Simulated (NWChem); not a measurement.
System meant: perfluoro-THF (C₄F₈O); SMILES FC1(C(F)(C(F)(F)C(F)(O1)F)F)F

Here is an NWChem input.

```
start job
memory heap 200 mb stack 900 mb global 1100 mb
geometry units angstroms noautoz
  F      2.067351     0.768269     1.174855
  C      1.160287    -0.100305     0.716122
  F      1.669897    -1.339979     0.821835
  O      0.000000     0.000000     1.482323
  C     -1.160287     0.100305     0.716122
  F     -2.067351    -0.768269     1.174855
  F     -1.669897     1.339979     0.821835
  C     -0.746177    -0.193419    -0.751417
  F     -1.474424     0.499416    -1.638307
  F     -0.862123    -1.517123    -0.991187
  C      0.746177     0.193419    -0.751417
  F      0.862123     1.517123    -0.991187
  F      1.474424    -0.499416    -1.638307
end
basis spherical
  * library def2-svp
end
dft
  odft
  mult 2
  xc pbe0
  iterations 150
  semidirect filesize 400000000
  mulliken
end
task dft energy
```

End of the output:

```
 Summary of "ao basis" -> "" (spherical)
 ------------------------------------------------------------------------------
       Tag                 Description            Shells   Functions and Types
 ---------------- ------------------------------  ------  ---------------------
 *                          def2-svp                  on all atoms

                                 NWChem DFT Module
                                 -----------------

 Summary of "ao basis" -> "ao basis" (spherical)
 ------------------------------------------------------------------------------
       Tag                 Description            Shells   Functions and Types
 ---------------- ------------------------------  ------  ---------------------
 F                          def2-svp                 6       14   3s2p1d
 C                          def2-svp                 6       14   3s2p1d
 O                          def2-svp                 6       14   3s2p1d

 Summary of "ao basis" -> "ao basis" (spherical)
 ------------------------------------------------------------------------------
       Tag                 Description            Shells   Functions and Types
 ---------------- ------------------------------  ------  ---------------------
 F                          def2-svp                 6       14   3s2p1d
 C                          def2-svp                 6       14   3s2p1d
 O                          def2-svp                 6       14   3s2p1d

      Symmetry analysis of basis
      --------------------------

        a          92
        b          90

  number of electrons :                  104
  multiplicity        :                    2
 ------------------------------------------------------------------------
  no. of electrons and multiplicity not compatible                 104
 ------------------------------------------------------------------------
 ------------------------------------------------------------------------
  current input line :
    29: task dft energy
 ------------------------------------------------------------------------
 ------------------------------------------------------------------------
 There is an error in the input file
 ------------------------------------------------------------------------
 For more information see the NWChem manual at https://nwchemgit.github.io

0: no. of electrons and multiplicity not compatible:Received an Error in Communication
```

Problem. Find the fault in this run and fix the input.

Solution. The input was rejected before any calculation. Cause: the multiplicity doesn't fit the number of electrons (an even count wants an odd multiplicity, and the reverse). This input runs:
```
start job
memory heap 200 mb stack 900 mb global 1100 mb
geometry units angstroms noautoz
  F      2.067351     0.768269     1.174855
  C      1.160287    -0.100305     0.716122
  F      1.669897    -1.339979     0.821835
  O      0.000000     0.000000     1.482323
  C     -1.160287     0.100305     0.716122
  F     -2.067351    -0.768269     1.174855
  F     -1.669897     1.339979     0.821835
  C     -0.746177    -0.193419    -0.751417
  F     -1.474424     0.499416    -1.638307
  F     -0.862123    -1.517123    -0.991187
  C      0.746177     0.193419    -0.751417
  F      0.862123     1.517123    -0.991187
  F      1.474424    -0.499416    -1.638307
end
basis spherical
  * library def2-svp
end
dft
  xc pbe0
  iterations 150
  semidirect filesize 400000000
  mulliken
end
task dft energy
```
It converges to -1024.61119 Ha (PBE0/def2-SVP).
